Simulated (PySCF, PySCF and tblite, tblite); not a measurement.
# C6H11OS+: a path driven as rotation about a bond, and NMR exchange, part 3 of 3

PySCF and tblite. Atoms count from 0. The steps go on from the part before.

## 10. Shieldings, start: PBE0/6-31++G**

The job: settings as JSON, then the geometry in Å.

```
{"job": {"kind": "nmr", "xc": "PBE0", "basis": "6-31++G**", "pop": false}, "charge": 1, "multiplicity": 1}
C     -3.113177    -0.741698     0.400599
C     -1.839135    -1.001940     0.068796
C     -0.693782    -0.333524     0.605076
C     -0.757076     0.949374     1.268723
C      0.610110    -0.813589     0.272736
S      1.221174     0.323560    -1.266794
C      2.976152     0.370169    -0.781221
O      0.687591     1.641204    -0.949359
H     -3.392625     0.004460     1.125790
H     -3.922278    -1.302254    -0.036436
H     -1.635823    -1.811170    -0.621247
H     -1.751687     1.283785     1.538016
H     -0.070131     1.047067     2.107160
H     -0.342161     1.654544     0.495158
H      1.373667    -0.607887     1.014525
H      0.664436    -1.824132    -0.117804
H      3.355319    -0.640577    -0.678556
H      3.106713     0.939097     0.133758
H      3.512906     0.872763    -1.582937
```

The program printed:

```text
coarse grid: 16048 points
cycle   1  E = -707.7466924760  dE =  1.453e+00  |g| = 8.272e-01  |ddm| = 7.836e+00
cycle   2  E = -706.6543851615  dE =  1.092e+00  |g| = 2.284e+00  |ddm| = 2.817e+01
cycle   3  E = -707.8604966943  dE = -1.206e+00  |g| = 3.391e-01  |ddm| = 2.327e+01
cycle   4  E = -707.8907475569  dE = -3.025e-02  |g| = 1.288e-01  |ddm| = 1.682e+00
cycle   5  E = -707.8953750551  dE = -4.627e-03  |g| = 3.854e-02  |ddm| = 5.879e-01
cycle   6  E = -707.8957549496  dE = -3.799e-04  |g| = 1.231e-02  |ddm| = 2.128e-01
cycle   7  E = -707.8957946053  dE = -3.966e-05  |g| = 4.402e-03  |ddm| = 5.737e-02
cycle   8  E = -707.8958000922  dE = -5.487e-06  |g| = 1.428e-03  |ddm| = 2.703e-02
final grid: 149296 points
cycle   9  E = -707.8142388742  dE = -4.191e-05  |g| = 1.216e-02  |ddm| = 1.828e-01
cycle  10  E = -707.8141508764  dE =  8.800e-05  |g| = 2.250e-02  |ddm| = 1.138e-01
cycle  11  E = -707.8142731273  dE = -1.223e-04  |g| = 4.963e-03  |ddm| = 1.215e-01
cycle  12  E = -707.8142783864  dE = -5.259e-06  |g| = 4.152e-04  |ddm| = 3.223e-02
cycle  13  E = -707.8142784313  dE = -4.490e-08  |g| = 1.951e-04  |ddm| = 3.311e-03
cycle  14  E = -707.8142784406  dE = -9.379e-09  |g| = 7.666e-05  |ddm| = 1.207e-03
cycle  15  E = -707.8142784422  dE = -1.563e-09  |g| = 2.334e-05  |ddm| = 4.079e-04
cycle  16  E = -707.8142784423  dE = -1.335e-10  |g| = 7.702e-06  |ddm| = 9.770e-05
converged SCF energy = -707.8142784423

GIAO shielding tensors (ppm)
atom      isotropic    diamagn.    paramagn.     s11        s22        s33       span
  0 C       39.819     256.971    -217.153    -64.526     -0.026    184.008    248.534
  1 C       62.855     261.283    -198.429    -32.830     60.788    160.606    193.436
  2 C      -13.702     262.862    -276.564   -115.084    -96.615    170.593    285.678
  3 C      155.776     249.875     -94.099    115.969    169.095    182.265     66.296
  4 C      119.322     264.130    -144.808     73.264    123.761    160.942     87.678
  5 S      160.836    1044.020    -883.184     68.798    151.227    262.483    193.685
  6 C      148.798     255.217    -106.418    119.786    125.327    201.281     81.495
  7 O       95.304     398.820    -303.516   -368.867    226.863    427.916    796.784
  8 H       23.537      31.069      -7.532     18.843     23.324     28.444      9.601
  9 H       24.116      27.841      -3.725     21.634     23.699     27.016      5.382
 10 H       24.277      30.111      -5.833     21.390     22.325     29.117      7.727
 11 H       27.546      31.846      -4.300     22.891     26.713     33.034     10.143
 12 H       29.155      28.858       0.296     24.209     26.329     36.927     12.718
 13 H       28.349      30.204      -1.855     23.694     26.237     35.117     11.423
 14 H       28.240      34.111      -5.871     23.607     27.852     33.261      9.654
 15 H       26.569      34.527      -7.957     23.764     26.240     29.704      5.940
 16 H       28.926      30.042      -1.116     25.438     27.034     34.307      8.870
 17 H       29.279      30.333      -1.054     25.656     27.835     34.347      8.691
 18 H       28.493      28.281       0.211     25.512     25.797     34.169      8.657
```

Wall time 33 s (1 thread of INTEL XEON PLATINUM 8581C at 2.10GHz, shared host); peak memory 0.95 GiB.

Key values: HOMO -11.87 eV, LUMO -8.07 eV.

## 11. Single-point energy, saddle of leg 1: PBE0/6-31++G**

The job: settings as JSON, then the geometry in Å.

```
{"job": {"kind": "sp", "xc": "PBE0", "basis": "6-31++G**", "pop": false}, "charge": 1, "multiplicity": 1}
C     -2.664950    -0.655215    -0.626149
C     -1.911040    -1.022368     0.394531
C     -0.628436    -0.441617     0.774609
C     -0.582381     0.749957     1.573599
C      0.568724    -0.886162     0.157390
S      0.870853     0.454784    -1.331979
C      2.680898     0.514767    -1.155484
O      0.380760     1.707902    -0.770697
H     -2.377746     0.143096    -1.290248
H     -3.606280    -1.134582    -0.825625
H     -2.228099    -1.819071     1.061362
H     -1.518853     1.014465     2.053534
H      0.260285     0.821553     2.258788
H     -0.346987     1.530427     0.780819
H      1.473240    -0.765859     0.743540
H      0.517951    -1.834329    -0.366320
H      3.092371    -0.484517    -1.246888
H      2.962739     0.976612    -0.214527
H      3.056952     1.130159    -1.970256
```

The program printed:

```text
coarse grid: 16048 points
cycle   1  E = -707.7161483819  dE =  1.488e+00  |g| = 8.484e-01  |ddm| = 6.305e+00
cycle   2  E = -706.6347437864  dE =  1.081e+00  |g| = 2.296e+00  |ddm| = 1.676e+01
cycle   3  E = -707.8431582731  dE = -1.208e+00  |g| = 3.340e-01  |ddm| = 1.365e+01
cycle   4  E = -707.8719481146  dE = -2.879e-02  |g| = 1.170e-01  |ddm| = 1.595e+00
cycle   5  E = -707.8755081560  dE = -3.560e-03  |g| = 4.278e-02  |ddm| = 5.049e-01
cycle   6  E = -707.8759580930  dE = -4.499e-04  |g| = 1.214e-02  |ddm| = 1.463e-01
cycle   7  E = -707.8759957118  dE = -3.762e-05  |g| = 3.748e-03  |ddm| = 4.565e-02
cycle   8  E = -707.8759992982  dE = -3.586e-06  |g| = 1.005e-03  |ddm| = 1.779e-02
final grid: 149296 points
cycle   9  E = -707.7933914359  dE = -3.048e-05  |g| = 1.206e-02  |ddm| = 1.583e-01
cycle  10  E = -707.7932912196  dE =  1.002e-04  |g| = 2.334e-02  |ddm| = 1.074e-01
cycle  11  E = -707.7934257350  dE = -1.345e-04  |g| = 4.985e-03  |ddm| = 9.076e-02
cycle  12  E = -707.7934312385  dE = -5.503e-06  |g| = 3.772e-04  |ddm| = 1.983e-02
cycle  13  E = -707.7934312747  dE = -3.626e-08  |g| = 1.678e-04  |ddm| = 2.065e-03
cycle  14  E = -707.7934312812  dE = -6.481e-09  |g| = 6.654e-05  |ddm| = 6.028e-04
cycle  15  E = -707.7934312822  dE = -1.032e-09  |g| = 2.043e-05  |ddm| = 2.524e-04
cycle  16  E = -707.7934312823  dE = -1.180e-10  |g| = 5.453e-06  |ddm| = 1.023e-04
converged SCF energy = -707.7934312823
```

Wall time 17 s (1 thread of INTEL XEON PLATINUM 8581C at 2.10GHz, shared host); peak memory 0.7 GiB.

This run: HOMO -12.33 eV, LUMO -8.01 eV.

## 12. Shieldings, end: PBE0/6-31++G**

The job: settings as JSON, then the geometry in Å.

```
{"job": {"kind": "nmr", "xc": "PBE0", "basis": "6-31++G**", "pop": false}, "charge": 1, "multiplicity": 1}
C     -2.536758    -1.383479    -0.480899
C     -2.106913    -0.509109     0.440920
C     -0.741362    -0.288953     0.811463
C     -0.440228     0.586879     1.921297
C      0.360911    -0.686421    -0.004192
S      0.865778     0.952676    -1.047711
C      2.662513     0.654261    -1.005342
O      0.625876     2.045622    -0.114787
H     -1.879462    -2.031233    -1.037505
H     -3.588749    -1.497726    -0.680850
H     -2.838591     0.056360     1.003104
H     -1.290177     0.829562     2.550656
H      0.415521     0.278798     2.518773
H     -0.085529     1.528910     1.411714
H      1.273864    -0.892917     0.543138
H      0.161391    -1.418985    -0.776857
H      2.882254    -0.328583    -1.407398
H      3.045968     0.765643     0.003866
H      3.123715     1.409372    -1.638043
```

The program printed:

```text
coarse grid: 16048 points
cycle   1  E = -707.7461399183  dE =  1.456e+00  |g| = 8.256e-01  |ddm| = 6.647e+00
cycle   2  E = -706.6351542053  dE =  1.111e+00  |g| = 2.296e+00  |ddm| = 2.906e+01
cycle   3  E = -707.8592025438  dE = -1.224e+00  |g| = 3.403e-01  |ddm| = 2.503e+01
cycle   4  E = -707.8900750577  dE = -3.087e-02  |g| = 1.251e-01  |ddm| = 2.133e+00
cycle   5  E = -707.8945132814  dE = -4.438e-03  |g| = 3.207e-02  |ddm| = 5.555e-01
cycle   6  E = -707.8947581889  dE = -2.449e-04  |g| = 1.159e-02  |ddm| = 1.305e-01
cycle   7  E = -707.8947933235  dE = -3.513e-05  |g| = 4.235e-03  |ddm| = 6.522e-02
cycle   8  E = -707.8947983985  dE = -5.075e-06  |g| = 1.406e-03  |ddm| = 3.170e-02
final grid: 149296 points
cycle   9  E = -707.8130257962  dE = -3.561e-05  |g| = 1.220e-02  |ddm| = 1.720e-01
cycle  10  E = -707.8129362936  dE =  8.950e-05  |g| = 2.264e-02  |ddm| = 1.634e-01
cycle  11  E = -707.8130602847  dE = -1.240e-04  |g| = 5.050e-03  |ddm| = 1.674e-01
cycle  12  E = -707.8130657667  dE = -5.482e-06  |g| = 3.899e-04  |ddm| = 3.118e-02
cycle  13  E = -707.8130658089  dE = -4.226e-08  |g| = 1.520e-04  |ddm| = 2.188e-03
cycle  14  E = -707.8130658147  dE = -5.770e-09  |g| = 5.359e-05  |ddm| = 6.063e-04
cycle  15  E = -707.8130658154  dE = -6.899e-10  |g| = 2.049e-05  |ddm| = 3.175e-04
converged SCF energy = -707.8130658154

GIAO shielding tensors (ppm)
atom      isotropic    diamagn.    paramagn.     s11        s22        s33       span
  0 C       41.382     260.100    -218.718    -63.018      2.779    184.385    247.403
  1 C       61.495     259.977    -198.482    -33.841     58.537    159.788    193.629
  2 C      -13.587     261.358    -274.945   -110.447   -101.134    170.821    281.268
  3 C      146.473     252.959    -106.486    111.170    159.245    169.004     57.834
  4 C      127.231     264.554    -137.323     74.934    128.883    177.875    102.941
  5 S      166.297    1044.821    -878.524     79.342    144.470    275.079    195.737
  6 C      148.821     255.528    -106.707    119.789    125.438    201.235     81.446
  7 O       95.850     398.273    -302.424   -372.920    232.718    427.752    800.673
  8 H       23.880      33.779      -9.898     18.905     23.833     28.903      9.998
  9 H       24.059      26.809      -2.750     21.730     23.795     26.651      4.920
 10 H       24.221      27.416      -3.195     21.310     22.828     28.525      7.216
 11 H       27.796      28.931      -1.136     23.828     26.305     33.255      9.427
 12 H       28.845      29.757      -0.912     24.330     26.247     35.958     11.628
 13 H       27.988      29.484      -1.496     23.552     26.527     33.885     10.333
 14 H       28.520      34.716      -6.196     23.744     27.569     34.247     10.503
 15 H       26.198      37.092     -10.895     22.913     25.818     29.862      6.948
 16 H       28.973      30.617      -1.645     25.422     27.108     34.388      8.966
 17 H       29.315      30.562      -1.247     25.667     27.839     34.439      8.772
 18 H       28.532      28.651      -0.119     25.519     25.787     34.289      8.770
```

Run time: 31 s. Hardware: 1 thread of INTEL XEON PLATINUM 8581C at 2.10GHz, shared host; peak memory 0.93 GiB.

Key values: HOMO -11.92 eV, LUMO -8.06 eV.

## 13. Second level: PBE0/6-31++G** + D3(BJ)

The job: settings as JSON, then the geometry in Å.

```
{"job": {"smiles": "C=C[C+](C)CS(C)=O", "charge": 1, "mult": 1, "motion": "rotation", "what": "allyl or dienyl ion", "atoms": [1, 2], "drives": [{"terms": [["t", [0, 1, 2, 3], 0.25], ["t", [0, 1, 2, 4], 0.25], ["t", [10, 1, 2, 3], 0.25], ["t", [10, 1, 2, 4], 0.25]], "by": 180, "n": 12}], "study": "path", "level": {"kind": "nmr", "xc": "PBE0", "basis": "6-31++G**", "wide": true}, "fields": [90, 200, 800], "first": 5, "seed": 875, "kind": "pathvar"}, "charge": 1, "multiplicity": 1}
C     -3.113177    -0.741698     0.400599
C     -1.839135    -1.001940     0.068796
C     -0.693782    -0.333524     0.605076
C     -0.757076     0.949374     1.268723
C      0.610110    -0.813589     0.272736
S      1.221174     0.323560    -1.266794
C      2.976152     0.370169    -0.781221
O      0.687591     1.641204    -0.949359
H     -3.392625     0.004460     1.125790
H     -3.922278    -1.302254    -0.036436
H     -1.635823    -1.811170    -0.621247
H     -1.751687     1.283785     1.538016
H     -0.070131     1.047067     2.107160
H     -0.342161     1.654544     0.495158
H      1.373667    -0.607887     1.014525
H      0.664436    -1.824132    -0.117804
H      3.355319    -0.640577    -0.678556
H      3.106713     0.939097     0.133758
H      3.512906     0.872763    -1.582937
```

The program printed:

```text
stationary points (kcal/mol above the start)
  n  kind          group   xTB      DFT    lowest mode
  0  minimum      C1       0.00     0.00      56.9
  1  saddle       C1       6.92    12.77    -162.9
  2  minimum      C1       0.46     0.69      57.1

GFN2-xTB energies: T/K, barrier G, reaction G (kcal/mol), k forward, k back (1/s)
 150.00     6.22     0.40   2.75e+03   1.05e+04
 200.00     6.29     0.40   5.59e+05   1.52e+06
 250.00     6.38     0.40   1.39e+07   3.08e+07
 298.15     6.47     0.40   1.12e+08   2.19e+08
 350.00     6.59     0.40   5.63e+08   9.98e+08
 400.00     6.70     0.40   1.81e+09      3e+09
 500.00     6.96     0.41   9.43e+09   1.42e+10

BP86/pcSseg-1 + D3(BJ) energies: T/K, barrier G, reaction G (kcal/mol), k forward, k back (1/s)
 150.00    11.36     0.58   8.79e-05   0.000624
 200.00    11.43     0.58       1.34       5.77
 250.00    11.52     0.58        442   1.42e+03
 298.15    11.62     0.58    1.9e+04   5.06e+04
 350.00    11.73     0.58   3.46e+05   7.98e+05
 400.00    11.85     0.58    2.8e+06   5.84e+06
 500.00    12.11     0.59   5.32e+07   9.63e+07

PBE0/6-31++G** + D3(BJ) energies: T/K, barrier G, reaction G (kcal/mol), k forward, k back (1/s)
 150.00    12.06     0.62   8.41e-06   6.83e-05
 200.00    12.13     0.62       0.23        1.1
 250.00    12.22     0.62        108        377
 298.15    12.32     0.62   5.82e+03   1.66e+04
 350.00    12.43     0.62   1.26e+05   3.09e+05
 400.00    12.55     0.62   1.16e+06   2.55e+06
 500.00    12.81     0.63   2.63e+07   4.96e+07
```

Run time: 3.7 min. Hardware: 1 thread of INTEL XEON PLATINUM 8581C at 2.10GHz, shared host; peak memory 0.95 GiB. This counts the runs that the step sums up.

Barriers by level (kcal/mol; entropies in cal/(mol K)). Zero-point and thermal terms come from xTB in every row. ΔG‡ leaves symmetry out; the rate counts one path; effective ΔG‡, where given, is the barrier that would give that rate by Eyring's equation alone:

```
                  level    ΔE‡  with zero-point    ΔH‡   ΔS‡  ΔG‡ (298 K)  ΔE of reaction  k at 298 K (1/s)  effective ΔG‡
               GFN2-xTB   6.92             6.10   5.75  -2.4         6.47            0.46           1.1e+08           6.47
 BP86/pcSseg-1 + D3(BJ)  12.07            11.24  10.90  -2.4        11.62            0.65           1.9e+04          11.62
PBE0/6-31++G** + D3(BJ)  12.77            11.94  11.60  -2.4        12.32            0.69           5.8e+03          12.32
```

## 14. Summary of results

What follows sums up all 3 parts.

```
                        quantity                               value
barrier (BP86/pcSseg-1 + D3(BJ))  ΔE‡ 12.1, ΔG‡(298 K) 11.6 kcal/mol
              barrier (GFN2-xTB)                    ΔE‡ 6.9 kcal/mol
                   rate at 298 K                         1.9e+04 s⁻¹
                 end of the path         0.7 kcal/mol from the start
```

In words: DFT puts the top 12.1 kcal/mol above the start (xTB: 6.9); the rate from the DFT barrier is 1.9e+04 s⁻¹ at 298 K. An error of 1.4 kcal/mol changes that rate tenfold. PBE0/6-31++G** + D3(BJ) moves the barrier from 12.1 to 12.8 kcal/mol.

Hardware for the timed runs behind this: one thread of Intel Xeon Platinum 8581C. The machines were shared with other jobs.
